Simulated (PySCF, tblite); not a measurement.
**C6H9BBrN: geometry, infrared bands and NMR shifts**

Aim: predict the infrared bands and NMR shifts of C6H9BBrN (`N#CB1CCC[C@@H](Br)C1`).

Computed with tblite 0.8.0 and PySCF 2.14.0, with density-fitted response routines of our own, on a single molecule in the gas phase. Atoms count from 0, in the outputs and in this text.

**1. The molecule as given**

18 atoms, charge 0, multiplicity 1; geometry from: force field or distance geometry start.

Bonds of the start (Å): N0–C1 1.15, C1–B2 1.55, B2–C3 1.60, C3–C4 1.52, C4–C5 1.54, C5–C6 1.54, C6–Br7 1.95, C6–C8 1.54, C8–B2 1.59, C3–H9 1.12, C3–H10 1.11, C4–H11 1.12, C4–H12 1.12, C5–H13 1.11, C5–H14 1.12, C6–H15 1.10, C8–H16 1.10, C8–H17 1.11.

**2. Relaxing the molecule with GFN2-xTB**

Job settings and geometry (Å):

```
{"job": {"kind": "relax", "xc": "GFN2-xTB", "basis": "xTB"}, "charge": 0, "multiplicity": 1}
N     -2.809500    -2.518400    -0.995600
C     -2.035200    -1.841200    -0.485400
B     -0.974800    -0.959700     0.216400
C     -1.320300     0.560800     0.596500
C     -0.369600     1.512000    -0.117000
C      1.105100     1.125300     0.065400
C      1.396400    -0.282400    -0.488000
Br     3.288400    -0.689900    -0.275500
C      0.563700    -1.365400     0.227400
H     -1.198600     0.668800     1.707100
H     -2.374800     0.791700     0.340800
H     -0.614500     1.523100    -1.208600
H     -0.532200     2.543500     0.275800
H      1.374500     1.169600     1.145800
H      1.741800     1.872300    -0.466600
H      1.167400    -0.302900    -1.561500
H      0.699500    -2.340100    -0.272600
H      0.884000    -1.460700     1.284000
```

Run with:

```sh
OMP_NUM_THREADS=1 python probes_run.py task.json out
```

This one command runs all jobs of the session in turn.

What it wrote:

```text
step      E/eV     max force
  0    -697.31490    1.273
  1    -697.39612    1.354
  2    -697.39149    3.514
  3    -697.45221    0.436
  4    -697.45900    0.221
  5    -697.46352    0.125
  6    -697.46544    0.139
  7    -697.46875    0.151
  8    -697.47011    0.106
  9    -697.47105    0.076
 10    -697.47180    0.080
 11    -697.47263    0.099
 12    -697.47340    0.077
 13    -697.47421    0.084
 14    -697.47515    0.096
 15    -697.47630    0.090
 16    -697.47743    0.088
 17    -697.47829    0.067
 18    -697.47898    0.080
 19    -697.47967    0.099
 20    -697.48032    0.090
 21    -697.48089    0.060
 22    -697.48146    0.058
 23    -697.48209    0.068
 24    -697.48277    0.058
 25    -697.48342    0.069
 26    -697.48411    0.070
 27    -697.48511    0.098
 28    -697.48654    0.132
 29    -697.48820    0.131
 30    -697.48978    0.102
 31    -697.49142    0.097
 32    -697.49386    0.135
 33    -697.49804    0.400
 34    -697.49055    1.403
 35    -697.50566    0.458
 36    -697.50905    0.409
 37    -697.51464    0.266
 38    -697.51657    0.126
 39    -697.52120    0.135
 40    -697.52526    0.115
 41    -697.52814    0.120
 42    -697.53009    0.321
 43    -697.53256    0.398
 44    -697.53577    0.321
 45    -697.53786    0.157
 46    -697.53962    0.089
 47    -697.54136    0.116
 48    -697.54298    0.114
 49    -697.54424    0.124
 50    -697.54531    0.078
 51    -697.54598    0.098
 52    -697.54665    0.062
 53    -697.54699    0.046
 54    -697.54723    0.035
 55    -697.54745    0.030
 56    -697.54762    0.024
 57    -697.54772    0.028
 58    -697.54777    0.029
 59    -697.54783    0.051
 60    -697.54790    0.032
 61    -697.54797    0.027
 62    -697.54802    0.017
 63    -697.54806    0.014
 64    -697.54809    0.015
 65    -697.54812    0.013
 66    -697.54815    0.012
 67    -697.54818    0.012
 68    -697.54820    0.010
 69    -697.54823    0.017
 70    -697.54825    0.022
 71    -697.54828    0.027
 72    -697.54830    0.023
 73    -697.54831    0.014
 74    -697.54833    0.007
```

Relaxation path: (not every step is listed) (the energy doesn't fall at every step)

```
step  energy from step 0 (eV)  largest force (eV/Å)
   0                   0.0000                1.2734
   1                  -0.0812                1.3544
   2                  -0.0766                3.5138
   3                  -0.1373                0.4357
   4                  -0.1441                0.2215
   5                  -0.1486                0.1245
   6                  -0.1505                0.1386
   7                  -0.1539                0.1510
   8                  -0.1552                0.1062
  14                  -0.1603                0.0957
  20                  -0.1654                0.0897
  26                  -0.1692                0.0698
  32                  -0.1790                0.1350
  38                  -0.2017                0.1262
  44                  -0.2209                0.3207
  50                  -0.2304                0.0777
  56                  -0.2327                0.0237
  62                  -0.2331                0.0168
  68                  -0.2333                0.0102
  69                  -0.2333                0.0175
  70                  -0.2334                0.0224
  71                  -0.2334                0.0266
  72                  -0.2334                0.0230
  73                  -0.2334                0.0139
  74                  -0.2334                0.0066
```

Distances of close pairs at the start and the end, largest changes first:

```
  bond  before (Å)  after (Å)  change (Å)
C6–Br7       1.947      1.990      +0.043
 B2–C3       1.605      1.571      -0.034
 C1–B2       1.547      1.519      -0.028
C4–H11       1.119      1.093      -0.026
 C3–H9       1.122      1.098      -0.024
C5–H14       1.116      1.092      -0.024
C4–H12       1.116      1.092      -0.024
 C6–C8       1.542      1.521      -0.022
```

The next job starts from the end point, and lists it.

**3. Harmonic vibrations with GFN2-xTB**

Job settings and geometry (Å):

```
{"job": {"kind": "ir", "xc": "GFN2-xTB", "basis": "xTB"}, "charge": 0, "multiplicity": 1}
N     -2.879549    -2.806352     0.088838
C     -2.064484    -1.996899     0.068758
B     -0.992723    -0.920897     0.037723
C     -1.372577     0.582467     0.290231
C     -0.290794     1.582104    -0.134464
C      1.105832     1.093901     0.249269
C      1.429019    -0.186504    -0.502244
Br     3.329097    -0.678056    -0.171075
C      0.519324    -1.340712    -0.112079
H     -1.525639     0.670185     1.374004
H     -2.330607     0.866007    -0.151898
H     -0.333930     1.720427    -1.217650
H     -0.473220     2.553976     0.327814
H      1.155439     0.911182     1.325614
H      1.841923     1.862437     0.003737
H      1.384967    -0.011033    -1.579570
H      0.673141    -2.186295    -0.787789
H      0.816023    -1.709620     0.879123
```

What it wrote:

```text
mode    cm-1     km/mol
  1      58.6      7.39
  2      91.4      6.57
  3      99.6      2.90
  4     202.2      4.30
  5     215.7      3.44
  6     227.8      0.30
  7     258.5      0.61
  8     335.8      0.81
  9     399.9      0.43
 10     419.6      1.72
 11     470.8      1.97
 12     487.2      5.73
 13     623.2      1.39
 14     645.3      8.55
 15     727.0     19.53
 16     802.2     62.58
 17     883.3      2.82
 18     912.4      3.96
 19     960.9      9.72
 20     993.8     25.52
 21    1046.5      2.31
 22    1077.3     16.98
 23    1100.2     62.28
 24    1122.0     24.04
 25    1148.1     71.80
 26    1154.8      3.94
 27    1207.0      2.80
 28    1212.8     11.93
 29    1241.2     22.46
 30    1271.9     78.46
 31    1302.4     15.60
 32    1305.8     42.89
 33    1341.2     12.09
 34    1346.6      7.78
 35    1442.1     10.29
 36    1443.6     13.03
 37    1484.3      1.38
 38    1497.2      1.95
 39    2339.4     32.40
 40    2908.2      1.53
 41    2909.8     15.78
 42    2951.5      8.58
 43    2966.3     14.11
 44    2973.3      7.57
 45    2976.9     12.54
 46    2977.5     53.83
 47    2985.9     57.97
 48    2990.3     40.69
```

Which atoms move in the most intense modes:

```
cm⁻¹  km/mol                                 atoms
 802    62.6   C8 16 %, C3 16 %, B2 14 %, H16 11 %
1100    62.3                     B2 32 %, H12 15 %
1148    71.8   B2 30 %, C4 13 %, C3 11 %, H10 11 %
1272    78.5                     H16 39 %, C8 23 %
1306    42.9  C3 21 %, H10 15 %, H9 12 %, H11 11 %
2978    53.8          H13 31 %, H14 18 %, H10 12 %
2986    58.0          H14 34 %, H13 28 %, H11 16 %
2990    40.7          H12 46 %, H14 29 %, H11 14 %
```

**4. Nuclear shieldings: PBE0/pcSseg-1**

Settings changed since step 3:

```diff
@@ -1,2 +1,2 @@
-{"job": {"kind": "ir", "xc": "GFN2-xTB", "basis": "xTB"}, "charge": 0, "multiplicity": 1}
+{"job": {"kind": "nmr", "xc": "PBE0", "basis": "pcSseg-1"}, "charge": 0, "multiplicity": 1}
 N     -2.879549    -2.806352     0.088838
```

Level: GIAO PBE0/pcSseg-1 NMR shielding, non-relativistic, gas phase.

What it wrote:

```text
coarse grid: 70960 points
cycle   1  E = -2886.7741146371  dE = -1.565e-01  |g| = 7.982e-01  |ddm| = 3.903e+00
cycle   2  E = -2886.7210108712  dE =  5.310e-02  |g| = 7.531e-01  |ddm| = 8.361e-01
cycle   3  E = -2886.7904931308  dE = -6.948e-02  |g| = 4.575e-01  |ddm| = 6.466e-01
cycle   4  E = -2886.8333440155  dE = -4.285e-02  |g| = 9.720e-02  |ddm| = 2.712e-01
cycle   5  E = -2886.8353604897  dE = -2.016e-03  |g| = 1.803e-02  |ddm| = 8.417e-02
cycle   6  E = -2886.8354372505  dE = -7.676e-05  |g| = 3.648e-03  |ddm| = 1.996e-02
cycle   7  E = -2886.8354400517  dE = -2.801e-06  |g| = 1.478e-03  |ddm| = 4.237e-03
final grid: 150872 points
cycle   8  E = -2886.8353968777  dE =  5.837e-07  |g| = 2.150e-03  |ddm| = 3.614e-03
cycle   9  E = -2886.8353951547  dE =  1.723e-06  |g| = 3.387e-03  |ddm| = 5.123e-03
cycle  10  E = -2886.8353980101  dE = -2.855e-06  |g| = 2.232e-04  |ddm| = 3.237e-03
cycle  11  E = -2886.8353980204  dE = -1.029e-08  |g| = 7.096e-05  |ddm| = 1.648e-04
cycle  12  E = -2886.8353980215  dE = -1.101e-09  |g| = 1.054e-05  |ddm| = 5.039e-05
cycle  13  E = -2886.8353980215  dE = -2.956e-11  |g| = 2.285e-06  |ddm| = 1.073e-05
converged SCF energy = -2886.8353980215

GIAO shielding tensors (ppm)
atom      isotropic    diamagn.    paramagn.     s11        s22        s33       span
  0 N     -126.741     336.644    -463.385   -306.290   -230.516    156.583    462.873
  1 C       56.536     260.452    -203.916    -68.071    -57.883    295.561    363.632
  2 B       26.787     186.515    -159.728    -72.827     33.018    120.169    192.996
  3 C      155.826     252.000     -96.175    130.669    155.127    181.681     51.013
  4 C      158.607     246.439     -87.832    150.172    154.635    171.014     20.842
  5 C      143.645     247.470    -103.825    131.599    137.555    161.781     30.182
  6 C      119.843     243.002    -123.159     80.005    118.088    161.435     81.430
  7 Br    1989.765    3121.796   -1132.031   1322.296   1676.802   2970.196   1647.899
  8 C      140.007     252.189    -112.182    109.135    149.592    161.293     52.158
  9 H       30.677      29.362       1.315     26.037     29.426     36.567     10.531
 10 H       29.736      29.108       0.628     24.641     28.945     35.622     10.981
 11 H       30.202      30.446      -0.245     25.807     29.270     35.528      9.721
 12 H       29.602      29.373       0.229     23.972     28.169     36.665     12.693
 13 H       29.844      30.493      -0.648     25.611     30.852     33.070      7.459
 14 H       29.205      29.707      -0.502     23.199     30.693     33.723     10.524
 15 H       27.496      29.658      -2.161     22.641     27.730     32.119      9.478
 16 H       28.842      29.243      -0.402     23.877     28.618     34.030     10.153
 17 H       29.997      29.079       0.918     25.566     30.486     33.940      8.374
```

Wall time 89 s (1 thread of Arm Neoverse N1, shared host); peak memory 1.1 GiB.

The references, computed at this level on geometries of the same kind, shield at (ppm): 1H TMS 31.72, 13C TMS 186.9, 15N NH3 267.7, 11B BF3·OEt2 100.1, 79Br HBr 2622. Their shielding less the atom's gives the shift. The references are single molecules in the gas phase, so shifts against H2O, NH3, PH3, H3PO4 or CFCl3 are not on the usual liquid scales and can be off by tens of ppm.

```
atoms                                environment  σ (ppm)  δ (ppm)  δ scaled to CDCl3
   C1                             nitrile carbon     56.5    130.4              125.3
   C6                        sp3 CH bonded to Br    119.8     67.1               48.7
   C8                        sp3 CH2 bonded to B    140.0     46.9               43.9
   C5                          sp3 CH2 in a ring    143.6     43.3               40.3
   C3                        sp3 CH2 bonded to B    155.8     31.1               28.4
   C4                          sp3 CH2 in a ring    158.6     28.3               25.7
  H15         hydrogen on an sp3 CH bonded to Br    27.50     4.22               4.08
  H16         hydrogen on an sp3 CH2 bonded to B    28.84     2.88               2.82
  H14           hydrogen on an sp3 CH2 in a ring    29.21     2.51               2.47
  H12           hydrogen on an sp3 CH2 in a ring    29.60     2.11               2.10
  H10         hydrogen on an sp3 CH2 bonded to B    29.74     1.98               1.97
  H13           hydrogen on an sp3 CH2 in a ring    29.84     1.87               1.87
  H17         hydrogen on an sp3 CH2 bonded to B    30.00     1.72               1.73
  H11           hydrogen on an sp3 CH2 in a ring    30.20     1.52               1.53
   H9         hydrogen on an sp3 CH2 bonded to B    30.68     1.04               1.09
   N0                           nitrile nitrogen   -126.7    394.5                  –
   B2  boron bonded to 3 C, in a 6-membered ring     26.8     73.3                  –
  Br7                        bromine bonded to C     1990      632                  –
```

The scaled column applies a straight-line fit of computed shieldings to shifts measured in CDCl3, with any fitted terms for Cl, Br or S neighbours (root-mean-square error 0.16 ppm for H, 1.9 ppm for C).

Charges from the same density, by scheme (e):

```
atoms  Mulliken    IAO  Hirshfeld  ESP fit
   N0     -0.22  -0.18      -0.19    -0.33
   C1     -0.09   0.04       0.01     0.02
   B2      0.60   0.27       0.23     0.60
   C3     -0.48  -0.41      -0.13    -0.32
   C4     -0.20  -0.25      -0.06     0.16
   C5     -0.16  -0.26      -0.08    -0.14
   C6     -0.29  -0.11       0.01    -0.26
  Br7     -0.14  -0.11      -0.07    -0.12
   C8     -0.37  -0.40      -0.14    -0.37
```

Mayer bond orders: N0–C1 2.88, C1–B2 0.93, B2–C3 1.01, C3–C4 1.04, C4–C5 1.03, C5–C6 0.98, C6–Br7 1.02, C6–C8 0.98, C8–B2 0.99.

Ring of atoms B2, C3, C4, C5, C6, C8: NICS(0) 1.2, NICS(1) -1.5, NICS(1)zz 3.1 ppm (means of both faces).

**5. Outcome**

| quantity | value |
| --- | --- |
| strongest single infrared mode (GFN2-xTB) | 1272 cm⁻¹, 78 km/mol |
| zero-point energy (GFN2-xTB) | 88.0 kcal/mol |
| 13C shifts against TMS (PBE0/pcSseg-1) | 130.4, 67.1, 46.9, 43.3, 31.1, 28.3 ppm |
| 1H shifts against TMS (PBE0/pcSseg-1) | 4.22, 2.88, 2.51, 2.11, 1.98, 1.87, 1.72, 1.52, 1.04 ppm |
| 15N shifts against NH3 (PBE0/pcSseg-1) | 394.5 ppm |
| 11B shifts against BF3·OEt2 (PBE0/pcSseg-1) | 73.3 ppm |
| 79Br shifts against HBr (PBE0/pcSseg-1) | 632 ppm |

The optimisation took 74 steps and gained 0.233 eV; among the close pairs (by a distance rule), C6–Br7 changed most, from 1.947 to 1.990 Å. No mode is imaginary among the 48: a minimum at this level. The strongest single mode, at 1272 cm⁻¹, is spread over many atoms; the largest shares are those of H16, C8. Unscaled tight-binding wavenumbers are off by several per cent, some by more. Its intensities can rank the bands wrongly. C6 stands next to heavy halogen, whose spin-orbit shielding this run leaves out, so the computed shift lies too far downfield, most of all for carbon beside Br or I. The most deshielded hydrogen is H15 (hydrogen on an sp3 CH bonded to Br), at 4.22 ppm: its carbon carries Br, hence the downfield position. At PBE0/pcSseg-1: The largest span, 1648 ppm, is at Br7, where the paramagnetic term is -1132 ppm. Spin-orbit coupling is left out, which matters for shieldings and couplings at and beside the heavy atoms.
